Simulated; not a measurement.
# MnPbO3: a trial structure relaxed

Aim: relax MnPbO3 from this start, hexagonal perovskite (2H) type (P6_3/mmc, No. 194), and see where it ends.

Computed with an electronic-structure code (DFT PBE, scalar-relativistic, plane waves, PAW, unless a step's input says otherwise).

## 1. The structure to begin with

It takes space group P6_3/mmc (No. 194, hexagonal). The conventional cell has a = 6.003 Å, b = 6.003 Å, c = 5.129 Å, α = 90.00°, β = 90.00°, γ = 120.00°. Around Mn (site symmetry -6m2) lie 12 O at 3.01 to 3.22 Å. Pb (site symmetry -3m) has 6 O at 1.99 Å in its first shell of neighbours. O (site symmetry mm2) has 2 Pb at 1.99 Å in its first shell of neighbours.

As a file:

```
Mn Pb O
1.0
     6.00347    0.00000    0.00000
    -3.00174    5.19916    0.00000
     0.00000    0.00000    5.12908
Mn Pb O
2 2 6
Direct
  0.33333 0.66667 0.75000
  0.66667 0.33333 0.25000
  0.00000 0.00000 0.50000
  0.00000 0.00000 0.00000
  0.14600 0.29200 0.25000
  0.85400 0.14600 0.75000
  0.85400 0.70800 0.75000
  0.14600 0.85400 0.25000
  0.70800 0.85400 0.25000
  0.29200 0.14600 0.75000
```

## 2. A first look at the start

Input file input.yaml:

```yaml
crystal:
  lattice:
    - [6.003473399, 0.0, 0.0]
    - [-3.0017366995, 5.1991604745, 0.0]
    - [0.0, 0.0, 5.1290776286]
  atoms:
    - { symbol: Mn, position: [0.3333333333, 0.6666666667, 0.75], spin: 4.0 }
    - { symbol: Mn, position: [0.6666666667, 0.3333333333, 0.25], spin: 4.0 }
    - { symbol: Pb, position: [0.0, 0.0, 0.5] }
    - { symbol: Pb, position: [0.0, 0.0, 0.0] }
    - { symbol: O, position: [0.146, 0.2919999999, 0.25] }
    - { symbol: O, position: [0.854, 0.146, 0.75] }
    - { symbol: O, position: [0.854, 0.7080000001, 0.75] }
    - { symbol: O, position: [0.146, 0.854, 0.25] }
    - { symbol: O, position: [0.7080000001, 0.854, 0.25] }
    - { symbol: O, position: [0.2919999999, 0.146, 0.75] }
basis:
  ecutwfc: 420
kpoints:
  mp_grid: { grid: [6, 6, 4] }
hamiltonian:
  xc: pbe
scf:
  occupations: { method: gaussian, width: 0.1 }
  lower_state_search: "off"
output:
  forces: true
  stress: true
  eigenvalues: true
  populations: true
magnetization:
  spin_polarized: true
```

Launch:

```
dft run input.yaml --threads 1 --pin off --max-ram 2560MiB --backend cpu --events-out ev --progress --plain --runs-dir out
```

What it wrote:

```text
[... 46 lines left out ...]
SCF 1 converged in 13 iterations: F = -34994.757603 eV  dr2 = 8.33e-8
SCF converged after 13 iterations
Magnetization: 10.0846 μB (52.0423 up, 41.9577 down)
Absolute magnetization: 10.1023 μB (∫|ρ↑−ρ↓|, with the PAW one-centre terms)
Spin contamination: 0.0393 ħ² per cell (⟨S²⟩ above its minimum at these occupations)
Per-site moments (μB) at R_I (Å): [(4.699155121534471, 1.2413854689630064), (4.699155121534471, 1.2413854689630064), (0.005411939482868596, 0.8197246877321038), (0.005411939482868559, 0.8197246877321038), (0.04973131260227207, 0.8197246877321038), (0.049731312602272454, 0.8197246877321038), (0.04973131260227223, 0.8197246877321039), (0.049731312602272634, 0.8197246877321038), (0.04973131260227299, 0.8197246877321039), (0.049731312602272836, 0.8197246877321038)]
Free energy (F): -34994.757603 eV
Harris-Foulkes:  -34994.757603 eV  (|F-HF|=9.18e-9)
Internal energy: -34994.752578 eV  (E = F + TS)
E sigma→0 (E₀):  -34994.755090 eV
Entropy (-TS):   -0.005024 eV (-0.502 meV/atom)
Fermi energy:    7.114511 eV
--- Per-component energies (eV) ---
  E_band       = -898.249858
  E_kinetic    = 2257.179581
  E_local      = -10497.691264  (includes V_loc(G=0)·N_el)
  E_nonlocal   = 1522.665351
  E_hartree    = 4243.801151
  E_xc         = -1096.617688
  E_vxc        = -1102.493000  (∫ρ·V_xc dr)
  E_paw        = -24414.578486  (= ΣΔE_a)
  E_vpaw       = -1565.539216  (= ΣTr[D̂ρ^β])
  E_aug_tail   = 0.014487  (compensation charges beyond the density's cutoff)
  E_ewald      = -7009.525711
  E_smearing   = -0.005024  (= −TS)
  E_closure    = 0.000000  (closes the sum)
  Σ components = -34994.757603   (vs F -34994.757603, Δ=0.00e0)
--- Forces (eV/Å), atoms counted from 1 ---
  atom   1  Mn     0.00000000    -0.00000000     0.00000000
  atom   2  Mn     0.00000000     0.00000000     0.00000000
  atom   3  Pb     0.00000000    -0.00000000     0.00000000
  atom   4  Pb     0.00000000    -0.00000000    -0.00000000
  atom   5  O      0.00000000     6.46915779     0.00000000
  atom   6  O     -5.60245498     3.23457889     0.00000000
  atom   7  O      0.00000000    -6.46915779     0.00000000
  atom   8  O      5.60245498    -3.23457889     0.00000000
  atom   9  O     -5.60245498    -3.23457889     0.00000000
  atom  10  O      5.60245498     3.23457889     0.00000000
  max |Σ_I F_I| component: 4.44e-16 eV/Å
--- Stress (GPa, compression-positive) ---
       17.036301       0.000000       0.000000
       -0.000000      17.036301       0.000000
        0.000000       0.000000      58.116957
  P = ⅓ Tr σ = 30.7299 GPa (307.299 kbar)
--- Band table (eV; the first three rows and the last of 42) ---
  k-point 0 ↑: bands = ["-75.6016", "-75.6016", "-44.3701", "-44.3699", "-44.3308", "-44.3308", "-44.3306", "-44.3306", "-13.3904", "-12.7889", "-12.7889", "-10.8548", "-10.3511", "-10.3511", "-9.6052", "-8.5869", "-8.5869", "-8.5116", "-8.5116", "-7.8943", "-7.8943", "-7.4342", "-5.1760", "-5.1760", "-0.4541", "0.5857", "1.8894", "2.8284", "2.8284", "3.4581", "3.4581", "3.4718", "3.4718", "3.5764", "3.5764", "3.5939", "3.6401", "3.7085", "3.7085", "3.7925", "3.7925", "4.4391", "4.4391", "4.9694", "5.3680", "5.3680", "5.6880", "6.2901", "6.4150", "6.7168", "6.7168", "7.0259", "7.0259", "8.0937", "11.2336", "12.7173", "13.2615", "13.2615", "14.1309", "14.2173", "14.2173", "14.3777"]
  k-point 1 ↑: bands = ["-75.6016", "-75.6016", "-44.3701", "-44.3699", "-44.3307", "-44.3307", "-44.3306", "-44.3306", "-13.0407", "-12.5596", "-12.5596", "-11.2531", "-10.9917", "-10.9917", "-9.3575", "-8.5027", "-8.5027", "-8.1247", "-8.1247", "-7.8227", "-7.6498", "-7.6498", "-5.5671", "-5.5671", "-0.4725", "0.4329", "2.4983", "2.9754", "2.9754", "3.2727", "3.2727", "3.5123", "3.5123", "3.5580", "3.5713", "3.5713", "3.5979", "3.5979", "3.6174", "3.7778", "3.7778", "4.1794", "4.9125", "4.9125", "5.5119", "5.5119", "5.7869", "6.3000", "6.5833", "6.5833", "6.8635", "6.8635", "7.1775", "7.7457", "11.6332", "12.1523", "13.2034", "13.3297", "13.3297", "14.4764", "14.4764", "14.7810"]
  k-point 2 ↑: bands = ["-75.6016", "-75.6016", "-44.3700", "-44.3700", "-44.3307", "-44.3307", "-44.3307", "-44.3307", "-12.1691", "-12.1691", "-11.9121", "-11.9121", "-11.9121", "-11.9121", "-8.6668", "-8.6668", "-8.2947", "-8.2947", "-8.2947", "-8.2947", "-6.5331", "-6.5331", "-6.5331", "-6.5331", "-0.0614", "-0.0614", "3.1422", "3.1422", "3.1422", "3.1422", "3.3283", "3.3283", "3.4993", "3.4993", "3.4993", "3.4993", "3.5924", "3.5924", "3.6932", "3.6932", "3.6932", "3.6932", "5.5156", "5.5156", "5.5156", "5.5156", "6.0352", "6.0352", "6.5369", "6.5369", "6.5369", "6.5369", "7.6353", "7.6353", "11.5029", "11.5029", "13.7981", "13.7981", "13.7981", "13.7981", "14.2308", "14.2308"]
  k-point 20 ↓: bands = ["-70.5730", "-70.5730", "-39.4283", "-39.4283", "-39.3915", "-39.3915", "-39.3914", "-39.3914", "-12.0807", "-12.0807", "-11.8863", "-11.8863", "-11.8635", "-11.8635", "-8.6435", "-8.6435", "-8.2922", "-8.2922", "-8.2921", "-8.2921", "-6.5536", "-6.5536", "-6.5018", "-6.5018", "0.1473", "0.1473", "3.1839", "3.1839", "3.3740", "3.3740", "3.9193", "3.9193", "5.2289", "5.2289", "5.3994", "5.3994", "5.6208", "5.6208", "6.0137", "6.0137", "6.3131", "6.3131", "8.0592", "8.0592", "8.1380", "8.1380", "8.1752", "8.1752", "8.2012", "8.2012", "8.2389", "8.2389", "10.5521", "10.5521", "12.7025", "12.7025", "12.9308", "12.9308", "13.6554", "13.6554", "15.6637", "15.6637"]
--- Löwdin populations: 10 sites ---
  site symbol       q [e]    m [muB]
     0     Mn     13.6427     4.8593
     1     Mn     13.6427     4.8593
     2     Pb     12.3417     0.0027
     3     Pb     12.3417     0.0027
     4      O      6.8643     0.0549
     5      O      6.8643     0.0549
     6      O      6.8643     0.0549
     7      O      6.8643     0.0549
     8      O      6.8643     0.0549
     9      O      6.8643     0.0549
  spilling = 0.008991 (of n_electrons = 94.000000)
```

Run time: 46 s. Hardware: 1 thread of Oxide Virtual Turin-like (Zen 5), shared host; peak memory 0.67 GiB.

Site by site:

```tsv
atom	moment in the atom's sphere (μB)	Löwdin electrons
Mn1	4.70	13.64
Mn2	4.70	13.64
Pb3	0.01	12.34
Pb4	0.01	12.34
O5	0.05	6.86
O6	0.05	6.86
O7	0.05	6.86
O8	0.05	6.86
O9	0.05	6.86
O10	0.05	6.86
```

The Löwdin counts miss 0.85 of the 94 electrons, which the atomic orbitals do not span, so they are no charges.

The probe gives pressure 30.7 GPa, largest force 6.47 eV/Å, gap on this mesh none (metal). Stress or forces are large, so a loose relaxation on a coarse mesh comes first.

(Continued in part 2 of 4.)
